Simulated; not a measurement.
# Na + HBr (NaHBr) radical: an exchange reaction of three atoms

A grid of calculations on Na + HBr (the system Na + BrH), spin multiplicity 2, to see where the energy is lowest and how it rises around there.

The runs use an electronic-structure code; UKS CAM-B3LYP-D4/def2-TZVPD.

## Step 1: Reference: HBr by itself, as typed

Contents of input.yaml:

```yaml
crystal:
  periodic: [false, false, false]
  atoms:
    - { symbol: H, position_ang: [0.0, 0.0, 0.0] }
    - { symbol: Br, position_ang: [1.51, 0.0, 0.0] }
basis:
  gaussian: { orbitals: def2-TZVPD }
hamiltonian:
  xc: { name: CAM-B3LYP }
  dispersion: d4
output:
  forces: true
relax:
  f_tol: 0.003
  max_steps: 120
```

Run with:

```bash
dft run input.yaml --threads 1 --pin off --max-ram 2560MiB --backend cpu --events-out ev --progress --plain --runs-dir out
```

What it wrote, shortened:

```text
Warning: RAYON_NUM_THREADS=1 ignored (pool sized by the plan → 1); use --threads N
[...]
Functional definition: CAM-B3LYP
[...]
507 factors; their error is unknown
144 factors; integrals over basis functions are off by at most 4.0e-5 eV
[...]
mean field -70066.07728521 eV, -2574.8808477385 hartree, gradient 9.2e-6 eV, S^2 0.000000; 0 other end points of the search recorded, 0 dependent functions left out
[...]
reference -70066.07737464 eV, -2574.8808510250 hartree; 18, 18 occupied and 48, 48 virtual orbitals, 507 factors
relax step   1: F+E_penalty+E_count = -70066.08279257 eV  Δ(F+E_penalty+E_count) = +0.000e0 eV  max|allowed force component| = 1.896e0 eV/Å  Δτ_max = 0.0000 Å  (29 SCF iters, accepted)
[...]
relax step   3: F+E_penalty+E_count = -70066.17527954 eV  Δ(F+E_penalty+E_count) = -2.634e-4 eV  max|allowed force component| = 7.112e-3 eV/Å  Δτ_max = 0.0024 Å  (35 SCF iters, accepted)
[...]
relax step   4: F+E_penalty+E_count = -70066.17528051 eV  Δ(F+E_penalty+E_count) = -9.671e-7 eV  max|allowed force component| = 1.342e-5 eV/Å  Δτ_max = 0.0001 Å  (22 SCF iters, accepted)
507 factors; their error is unknown
144 factors; integrals over basis functions are off by at most 4.0e-5 eV
mean field -70066.16980319 eV, -2574.8842477117 hartree, gradient 3.3e-5 eV, S^2 0.000000; 1 other end points of the search recorded, 0 dependent functions left out
[...]
reference -70066.16989171 eV, -2574.8842509647 hartree; 18, 18 occupied and 48, 48 virtual orbitals, 507 factors
Total energy: -70066.17536902 eV, -2574.8844522522 hartree
Atom 0 at     0.045290     0.000000     0.000000 Å, force     0.000013    -0.000000     0.000000 eV/Å
Atom 1 at     1.464710    -0.000000    -0.000000 Å, force    -0.000013     0.000000    -0.000000 eV/Å
Dipole moment:    -0.183148     0.000000    -0.000000 e Å
```

Run time: 10 s. Hardware: 1 thread of Arm Neoverse N1, shared host; peak memory 0.11 GiB.

Step by step:

```
step  energy from step 1 (eV)  largest force component (eV/Å)
   1                   0.0000                          1.8955
   2                  -0.0922                          0.1167
   3                  -0.0925                          0.0071
   4                  -0.0925                          0.0000
```

The bond:

```
  bond  before (Å)  after (Å)  change (Å)
H1–Br2       1.510      1.419      -0.091
```

## Step 2: Setting up the map

- distance Na1–H2: 9 values from 1.576 to 3.976 Å
- distance H2–Br3: 9 values from 1.208 to 3.608 Å

Nothing else is relaxed (the angle Na1–H2–Br3 is fixed at 90 degrees). Energies count from Na far from the relaxed HBr (each part in its own basis).

Below, 3 of the grid's runs; all are launched alike.

## Step 3: Grid point distance Na1–H2 = 1.737 Å, distance H2–Br3 = 3.608 Å

Contents of input.yaml:

```yaml
crystal:
  periodic: [false, false, false]
  atoms:
    - { symbol: Na, position_ang: [-1.737, 0.0, 0.0] }
    - { symbol: H, position_ang: [0.0, 0.0, 0.0] }
    - { symbol: Br, position_ang: [0.0, 3.608, 0.0] }
magnetization:
  spin_polarized: true
  initial_magnetization: 1
basis:
  gaussian: { orbitals: def2-TZVPD }
hamiltonian:
  xc: { name: CAM-B3LYP }
  dispersion: d4
output:
  forces: true
```

Run with:

```bash
dft run input.yaml --threads 1 --pin off --max-ram 2560MiB --backend cpu --events-out ev --progress --plain --runs-dir out
```

What it wrote, shortened:

```text
Warning: RAYON_NUM_THREADS=1 ignored (pool sized by the plan → 1); use --threads N
[...]
[... 1 set-up line as earlier in the session ...]
[...]
825 factors; their error is unknown
266 factors; integrals over basis functions are off by at most 1.9e-4 eV
[...]
mean field -74480.13942208 eV, -2737.0946393098 hartree, gradient 1.0e-5 eV, S^2 0.778554; 4 other end points of the search recorded, 0 dependent functions left out
[...]
reference -74480.13954801 eV, -2737.0946439375 hartree; 24, 23 occupied and 77, 78 virtual orbitals, 825 factors
Total energy: -74480.16299415 eV, -2737.0955055672 hartree
Atom 0 at    -1.737000     0.000000     0.000000 Å, force    -1.016715     0.374409     0.000000 eV/Å
Atom 1 at     0.000000     0.000000     0.000000 Å, force     1.196967     0.269193    -0.000000 eV/Å
Atom 2 at     0.000000     3.608000     0.000000 Å, force    -0.180252    -0.643602     0.000000 eV/Å
Dipole moment:    -1.340796    -1.301198     0.000000 e Å
```

It took 29 s on 1 thread of Arm Neoverse N1, shared host; peak memory 0.38 GiB.

Energy on the map's scale: 1.52 eV.

## Step 4: The run at distance Na1–H2 = 2.879 Å, distance H2–Br3 = 2.183 Å

Edit input.yaml of step 3 so:

```diff
@@ -3,5 +3,5 @@
   atoms:
-    - { symbol: Na, position_ang: [-1.737, 0.0, 0.0] }
+    - { symbol: Na, position_ang: [-2.879, 0.0, 0.0] }
     - { symbol: H, position_ang: [0.0, 0.0, 0.0] }
-    - { symbol: Br, position_ang: [0.0, 3.608, 0.0] }
+    - { symbol: Br, position_ang: [0.0, 2.183, 0.0] }
 magnetization:
```

Run with:

```bash
dft run input.yaml --threads 1 --pin off --max-ram 2560MiB --backend cpu --events-out ev --progress --plain --runs-dir out
```

What it wrote, shortened:

```text
Warning: RAYON_NUM_THREADS=1 ignored (pool sized by the plan → 1); use --threads N
[...]
[... 1 set-up line as earlier in the session ...]
[...]
825 factors; their error is unknown
266 factors; integrals over basis functions are off by at most 9.7e-5 eV
[...]
mean field -74480.68986625 eV, -2737.1148677600 hartree, gradient 7.7e-5 eV, S^2 0.760335; 0 other end points of the search recorded, 0 dependent functions left out
[...]
reference -74480.68998679 eV, -2737.1148721896 hartree; 24, 23 occupied and 77, 78 virtual orbitals, 825 factors
Total energy: -74480.76904478 eV, -2737.1177775172 hartree
Atom 0 at    -2.879000     0.000000     0.000000 Å, force     1.109947     0.424750     0.000000 eV/Å
Atom 1 at     0.000000     0.000000     0.000000 Å, force    -0.549779     0.258634    -0.000000 eV/Å
Atom 2 at     0.000000     2.183000     0.000000 Å, force    -0.560168    -0.683384    -0.000000 eV/Å
Dipole moment:    -2.221265    -1.179444    -0.000000 e Å
```

Run time: 13 s. Hardware: 1 thread of Arm Neoverse N1, shared host; peak memory 0.28 GiB.

That is 0.91 eV from the zero.

## Step 5: Grid point distance Na1–H2 = 3.976 Å, distance H2–Br3 = 1.369 Å

Edit input.yaml of step 4 so:

```diff
@@ -3,5 +3,5 @@
   atoms:
-    - { symbol: Na, position_ang: [-2.879, 0.0, 0.0] }
+    - { symbol: Na, position_ang: [-3.976, 0.0, 0.0] }
     - { symbol: H, position_ang: [0.0, 0.0, 0.0] }
-    - { symbol: Br, position_ang: [0.0, 2.183, 0.0] }
+    - { symbol: Br, position_ang: [0.0, 1.369, 0.0] }
 magnetization:
```

Run with:

```bash
dft run input.yaml --threads 1 --pin off --max-ram 2560MiB --backend cpu --events-out ev --progress --plain --runs-dir out
```

What it wrote, shortened:

```text
Warning: RAYON_NUM_THREADS=1 ignored (pool sized by the plan → 1); use --threads N
[...]
[... 1 set-up line as earlier in the session ...]
[...]
825 factors; their error is unknown
266 factors; integrals over basis functions are off by at most 1.3e-4 eV
[...]
mean field -74481.63869879 eV, -2737.1497367126 hartree, gradient 6.5e-5 eV, S^2 0.750045; 0 other end points of the search recorded, 0 dependent functions left out
[...]
reference -74481.63882119 eV, -2737.1497412105 hartree; 24, 23 occupied and 77, 78 virtual orbitals, 825 factors
Total energy: -74481.69089466 eV, -2737.1516548755 hartree
Atom 0 at    -3.976000     0.000000     0.000000 Å, force     0.010498     0.004016     0.000000 eV/Å
Atom 1 at     0.000000     0.000000     0.000000 Å, force     0.001165    -1.518151    -0.000000 eV/Å
Atom 2 at     0.000000     1.369000     0.000000 Å, force    -0.011663     1.514135    -0.000000 eV/Å
Dipole moment:     0.056217    -0.073179    -0.000000 e Å
```

It took 12 s on 1 thread of Arm Neoverse N1, shared host; peak memory 0.28 GiB.

Energy on the map's scale: −0.012 eV.

## Step 6: Energy over the grid

81 points were computed. Energies in eV, from Na far from the relaxed HBr (each part in its own basis):

```
distance H2–Br3 (Å) ↓, distance Na1–H2 (Å) →  1.576  1.737  1.972  2.247  2.551  2.879  3.227  3.594  3.976
                                       3.608   1.80   1.52   1.44   1.55   1.77   2.06   2.33   2.59   2.80
                                       3.226   1.50   1.22   1.14   1.26   1.48   1.78   2.08   2.36   2.61
                                       2.859   1.14   0.86   0.79   0.92   1.15   1.47   1.81   2.12   2.40
                                       2.511   0.77   0.49   0.42   0.57   0.82   1.17   1.53   1.87   2.19
                                       2.183   0.52   0.22   0.14   0.29   0.57   0.91   1.28   1.63   1.92
                                       1.879   0.62   0.24   0.08   0.18   0.43   0.69   0.94   1.13   1.24
                                       1.604   1.25   0.67   0.30   0.19   0.22   0.24   0.25   0.26   0.27
                                       1.369   2.44   1.51   0.76   0.37   0.17   0.08   0.01  −0.01  −0.01
                                       1.208   4.12   2.89   1.88   1.32   1.05   0.92   0.84   0.81   0.80
```

On the same grid, largest force on an atom (eV/Å):

| distance H2–Br3 (Å) ↓, distance Na1–H2 (Å) → | 1.576 | 1.737 | 1.972 | 2.247 | 2.551 | 2.879 | 3.227 | 3.594 | 3.976 |
| --- | --- | --- | --- | --- | --- | --- | --- | --- | --- |
| 3.608 | 2.8 | 1.2 | 0.7 | 0.7 | 1.0 | 0.9 | 0.8 | 0.7 | 0.6 |
| 3.226 | 2.8 | 1.4 | 0.9 | 0.9 | 1.0 | 1.0 | 0.9 | 0.8 | 0.7 |
| 2.859 | 2.9 | 1.5 | 1.1 | 1.1 | 1.1 | 1.1 | 1.0 | 0.9 | 0.8 |
| 2.511 | 3.0 | 1.5 | 1.1 | 1.1 | 1.1 | 1.2 | 1.1 | 1.0 | 0.8 |
| 2.183 | 2.9 | 1.4 | 0.8 | 1.0 | 1.0 | 1.2 | 1.1 | 1.0 | 1.3 |
| 1.879 | 3.4 | 1.5 | 0.6 | 0.8 | 0.9 | 1.0 | 1.8 | 2.6 | 3.3 |
| 1.604 | 5.2 | 2.8 | 1.3 | 0.2 | 1.2 | 2.1 | 2.6 | 2.9 | 3.0 |
| 1.369 | 8.5 | 6.1 | 4.0 | 2.7 | 2.0 | 1.8 | 1.6 | 1.5 | 1.5 |
| 1.208 | 16.7 | 13.8 | 11.6 | 10.4 | 10.0 | 9.8 | 9.7 | 9.7 | 9.7 |

## Step 7: Results

```
                       quantity                                                                                                                                                 value
                   lowest point                                                                                       distance Na1–H2 = 3.976 Å, distance H2–Br3 = 1.369 Å, −0.012 eV
         highest computed point                                                                        distance Na1–H2 = 1.576 Å, distance H2–Br3 = 1.208 Å, 4.14 eV above the lowest
largest force on an atom (eV/Å)  0.2 at distance Na1–H2 = 2.247 Å, distance H2–Br3 = 1.604 Å to 16.7 at distance Na1–H2 = 1.576 Å, distance H2–Br3 = 1.208 Å; 1.5 at the lowest point
        time for the whole task                                                                                                                       22 min on 1 thread, shared host
```

In words: The lowest computed point is at distance Na1–H2 = 3.976 Å, distance H2–Br3 = 1.369 Å, −0.012 eV from Na far from the relaxed HBr (each part in its own basis). The highest computed point, distance Na1–H2 = 1.576 Å, distance H2–Br3 = 1.208 Å, lies 4.14 eV above the lowest. Between some neighbouring points the energy changes steeply; a change of electronic state there was not ruled out.
